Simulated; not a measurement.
# C6H5FO: harmonic frequencies at the relaxed geometry, by script

A script is to give harmonic frequencies at the relaxed geometry; the system is C6H5FO.

Program: the Python package of the program. Level of theory: B3LYP/6-31G*. These are calculated values, not measurements.

## (1) Starting point

Bond lengths: O1–C2 1.366 Å, C2–C3 1.389 Å, C3–C4 1.397 Å, C4–C5 1.399 Å, C5–C6 1.396 Å, C2–C7 1.392 Å, C6–C7 1.390 Å, C7–F8 1.341 Å, O1–H9 0.976 Å, C3–H10 1.086 Å, C4–H11 1.088 Å, C5–H12 1.087 Å, C6–H13 1.085 Å. Angles (14 of 19 angles, heavy atoms first): O1–C2–C3 118.7°, O1–C2–C7 121.0°, C3–C2–C7 120.3°, C2–C3–C4 119.4°, C3–C4–C5 120.3°, C4–C5–C6 120.1°, C5–C6–C7 119.3°, C2–C7–C6 120.7°, C2–C7–F8 119.5°, C6–C7–F8 119.9°, C2–O1–H9 106.7°, C2–C3–H10 120.2°, C4–C3–H10 120.5°, C3–C4–H11 119.8°.

No structure file is read: the coordinates are typed or built in the script.

## (2) The script

The input, c6h5fo.py:

```python
# -*- coding: utf-8 -*-
"""Vibrations of C6H5FO."""

import dft as az
from ase import Atoms
from ase.thermochemistry import IdealGasThermo
import numpy as np

config = {
    "basis_set": "6-31G*",
    "xc": "b3lyp",
}

GEOMETRY = """
O     2.43230    0.36080   -0.39180
C     1.10070    0.12870   -0.19550
C     0.55000   -1.04910   -0.68370
C    -0.81060   -1.30070   -0.49070
C    -1.60980   -0.37460    0.18790
C    -1.04970    0.80720    0.67590
C     0.30470    1.04990    0.47970
F     0.85440    2.18170    0.94390
H     2.62930    1.22490    0.01590
H     1.17350   -1.76580   -1.21010
H    -1.24880   -2.22090   -0.87020
H    -2.66820   -0.57620    0.33480
H    -1.65780    1.53410    1.20390
"""

c6h5fo = az.Crystal.molecule()
for line in GEOMETRY.strip().splitlines():
    symbol, *xyz = line.split()
    c6h5fo = c6h5fo.atom(symbol, [float(v) for v in xyz])

model = c6h5fo.calculation().basis(gaussian=config["basis_set"]).functional(config["xc"])
symbols = [site.symbol for site in c6h5fo.cartesian_sites]
start = np.array([site.position_ang for site in c6h5fo.cartesian_sites], dtype=float)
def progress(event):
    if event["event"] == "relax_step":
        row = event["data"]
        print(f"step {row['step']:3d}  E = {row['lagrangian_ev']:.6f} eV  largest force component {row['allowed_force_max_ev_ang']:.4f} eV/A")


report = model.relax(force_tolerance=0.003, max_steps=100).session().plan().execute(on_event=progress).report
end = np.array(report["positions_ang"])

print("final positions (A) and the move of each atom")
for symbol, xyz, old in zip(symbols, end, start):
    print(f"{symbol:2s} {xyz[0]:10.5f} {xyz[1]:10.5f} {xyz[2]:10.5f}   {np.linalg.norm(xyz - old):7.4f}")

# same settings at the minimum
minimum = az.Crystal.molecule()
for symbol, place in zip(symbols, end):
    minimum = minimum.atom(symbol, place.tolist())
vibrating = (
    minimum.calculation()
    .basis(gaussian=config["basis_set"])
    .functional(config["xc"])
    .phonons(temperatures=(100, 500, 100))
)
vib = vibrating.run().report["vibrations"]
sums = vib["harmonic_sums"]
modes = [m["omega_inv_cm"] for m in sums["modes_at_gamma"] if m["rigid_motion"] == "no"]
for number, w in enumerate(modes, start=1):
    print(f"mode {number:2d} {w:9.1f} 1/cm {w / 8065.544 * 1000:8.2f} meV")
print("imaginary modes:", sum(w < 0 for w in modes), " zero-point energy:", round(sums["zero_point_energy_ev"], 4), "eV")
# rigid rotor and ideal gas, symmetry number taken as one
gas = IdealGasThermo(vib_energies=[w / 8065.544 for w in modes if w > 0], geometry="linear" if len(modes) == 3 * len(symbols) - 5 else "nonlinear",
                     atoms=Atoms(symbols, positions=end), symmetrynumber=1, spin=0.0)
print(f"H(298 K) - E = {gas.get_enthalpy(298.15, verbose=False):.4f} eV")
print(f"S(298 K, 1 bar) = {96485.33 * gas.get_entropy(298.15, 1e5, verbose=False):.1f} J/(mol K) with symmetry number 1")

# all hydrogen replaced by deuterium
heavier = vibrating.phonons(masses={"H": 2.014102}).run().report["vibrations"]["harmonic_sums"]
print("deuterated (1/cm):", " ".join(f"{m['omega_inv_cm']:.0f}" for m in heavier["modes_at_gamma"] if m["rigid_motion"] == "no"))
print("zero-point energy falls by", round(sums["zero_point_energy_ev"] - heavier["zero_point_energy_ev"], 4), "eV")
```

## (3) Launch

On the command line:

```sh
$ python c6h5fo.py
```

Log:

```text
step   1  E = -11066.773354 eV  largest force component 1.1262 eV/A
step   2  E = -11066.796977 eV  largest force component 0.5680 eV/A
step   3  E = -11066.804628 eV  largest force component 0.1014 eV/A
step   4  E = -11066.804822 eV  largest force component 0.0159 eV/A
step   5  E = -11066.804843 eV  largest force component 0.0038 eV/A
step   6  E = -11066.804844 eV  largest force component 0.0007 eV/A
final positions (A) and the move of each atom
O     2.43826    0.37888   -0.38373    0.0207
C     1.11222    0.12462   -0.20041    0.0132
C     0.54380   -1.05409   -0.68483    0.0080
C    -0.81676   -1.30028   -0.48903    0.0064
C    -1.62075   -0.38030    0.18748    0.0124
C    -1.06083    0.80388    0.67681    0.0117
C     0.28869    1.03110    0.47365    0.0254
F     0.88245    2.17045    0.93130    0.0327
H     2.63072    1.24016    0.02356    0.0171
H     1.17988   -1.76053   -1.20876    0.0084
H    -1.24963   -2.22072   -0.87000    0.0009
H    -2.67772   -0.57773    0.33637    0.0098
H    -1.65034    1.54455    1.20759    0.0134
mode  1     195.1 1/cm    24.19 meV
mode  2     294.2 1/cm    36.47 meV
mode  3     294.4 1/cm    36.50 meV
mode  4     429.0 1/cm    53.19 meV
mode  5     441.4 1/cm    54.73 meV
mode  6     461.2 1/cm    57.19 meV
mode  7     556.9 1/cm    69.04 meV
mode  8     559.9 1/cm    69.42 meV
mode  9     583.8 1/cm    72.38 meV
mode 10     680.1 1/cm    84.32 meV
mode 11     761.4 1/cm    94.40 meV
mode 12     783.5 1/cm    97.14 meV
mode 13     851.9 1/cm   105.63 meV
mode 14     859.9 1/cm   106.61 meV
mode 15     925.9 1/cm   114.80 meV
mode 16     965.0 1/cm   119.64 meV
mode 17    1051.6 1/cm   130.38 meV
mode 18    1117.3 1/cm   138.53 meV
mode 19    1184.8 1/cm   146.89 meV
mode 20    1197.9 1/cm   148.52 meV
mode 21    1268.6 1/cm   157.28 meV
mode 22    1303.2 1/cm   161.57 meV
mode 23    1340.2 1/cm   166.16 meV
mode 24    1409.3 1/cm   174.73 meV
mode 25    1518.2 1/cm   188.24 meV
mode 26    1553.9 1/cm   192.66 meV
mode 27    1663.1 1/cm   206.19 meV
mode 28    1672.3 1/cm   207.34 meV
mode 29    3195.0 1/cm   396.13 meV
mode 30    3209.1 1/cm   397.88 meV
mode 31    3218.4 1/cm   399.04 meV
mode 32    3224.4 1/cm   399.77 meV
mode 33    3726.1 1/cm   461.98 meV
imaginary modes: 0  zero-point energy: 2.6345 eV
H(298 K) - E = 2.8304 eV
S(298 K, 1 bar) = 329.4 J/(mol K) with symmetry number 1
deuterated (1/cm): 185 274 283 322 403 421 506 532 567 594 613 714 727 751 776 788 839 877 887 939 1060 1206 1236 1358 1417 1490 1631 1650 2356 2371 2382 2390 2712
zero-point energy falls by 0.4489 eV
```

It took 20 min on 1 thread of Arm Neoverse V1, shared host; peak memory 0.46 GiB.

Lines on the test bed's own set-up are left out of the output.

A comment line of the script is reworded here; the code is as run.

## (4) Run by run

One row for each of the 3 runs:

```csv
run,kind of run,energy from run 2 (eV),SCF cycles in all,CPU time (s)
1,relaxation,0.0000,63,67
2,phonons,0.0000,485,560
3,phonons,0.0000,485,560
```

## (5) How the relaxation of run 1 went

The steps of the relaxation:

| step | energy from step 1 (eV) | largest force component (eV/Å) |
| --- | --- | --- |
| 1 | 0.0000 | 1.1262 |
| 2 | -0.0236 | 0.5680 |
| 3 | -0.0313 | 0.1014 |
| 4 | -0.0315 | 0.0159 |
| 5 | -0.0315 | 0.0038 |
| 6 | -0.0315 | 0.0007 |

Step 1 is the start.

Before: Bond lengths: O1–C2 1.366 Å, C2–C3 1.389 Å, C3–C4 1.397 Å, C4–C5 1.399 Å, C5–C6 1.396 Å, C2–C7 1.392 Å, C6–C7 1.390 Å, C7–F8 1.341 Å, O1–H9 0.976 Å, C3–H10 1.086 Å, C4–H11 1.088 Å, C5–H12 1.087 Å, C6–H13 1.085 Å. Angles (14 of 19 angles, heavy atoms first): O1–C2–C3 118.7°, O1–C2–C7 121.0°, C3–C2–C7 120.3°, C2–C3–C4 119.4°, C3–C4–C5 120.3°, C4–C5–C6 120.1°, C5–C6–C7 119.3°, C2–C7–C6 120.7°, C2–C7–F8 119.5°, C6–C7–F8 119.9°, C2–O1–H9 106.7°, C2–C3–H10 120.2°, C4–C3–H10 120.5°, C3–C4–H11 119.8°.

After: Bond lengths: O1–C2 1.363 Å, C2–C3 1.395 Å, C3–C4 1.396 Å, C4–C5 1.397 Å, C5–C6 1.398 Å, C2–C7 1.398 Å, C6–C7 1.384 Å, C7–F8 1.364 Å, O1–H9 0.972 Å, C3–H10 1.085 Å, C4–H11 1.086 Å, C5–H12 1.086 Å, C6–H13 1.085 Å. Angles (14 of 19 angles, heavy atoms first): O1–C2–C3 120.5°, O1–C2–C7 121.1°, C3–C2–C7 118.4°, C2–C3–C4 119.8°, C3–C4–C5 120.8°, C4–C5–C6 119.8°, C5–C6–C7 118.6°, C2–C7–C6 122.6°, C2–C7–F8 116.6°, C6–C7–F8 120.8°, C2–O1–H9 107.6°, C2–C3–H10 118.6°, C4–C3–H10 121.6°, C3–C4–H11 119.2°.

## (6) Vibrations

Frequencies (cm⁻¹; negative: imaginary): 195, 294, 294, 429, 441, 461, 557, 560, 584, 680, 761, 784, 852, 860, 926, 965, 1052, 1117, 1185, 1198, 1269, 1303, 1340, 1409, 1518, 1554, 1663, 1672, 3195, 3209, 3218, 3224, 3726.

## (7) Summary of results

| quantity | value |
| --- | --- |
| runs compared | 3 |
| highest frequency | 3726 cm⁻¹ |
| imaginary modes | 0 |
| zero-point energy | 2.634 eV |

What this shows: In CPU time, run 2 cost about 8.4 times as much as run 1. Run 1: The relaxation took 5 moves; the largest shift is 0.033 Å, of atom 8 (F). All frequencies are real, so the geometry is a minimum. The values are harmonic; measured fundamentals also hold anharmonic shifts, mostly downward for stretches. Caveats:
- The frequencies are harmonic and unscaled, in a modest basis. The result belongs to the one conformer reached from this start, and soft torsions count as harmonic oscillators.
- b3lyp holds the VWN-RPA fit, as in Gaussian; the form of ORCA and Turbomole is b3lyp5.
- The entropy takes a symmetry number of 1; a symmetric molecule's is lower by R ln(sigma).
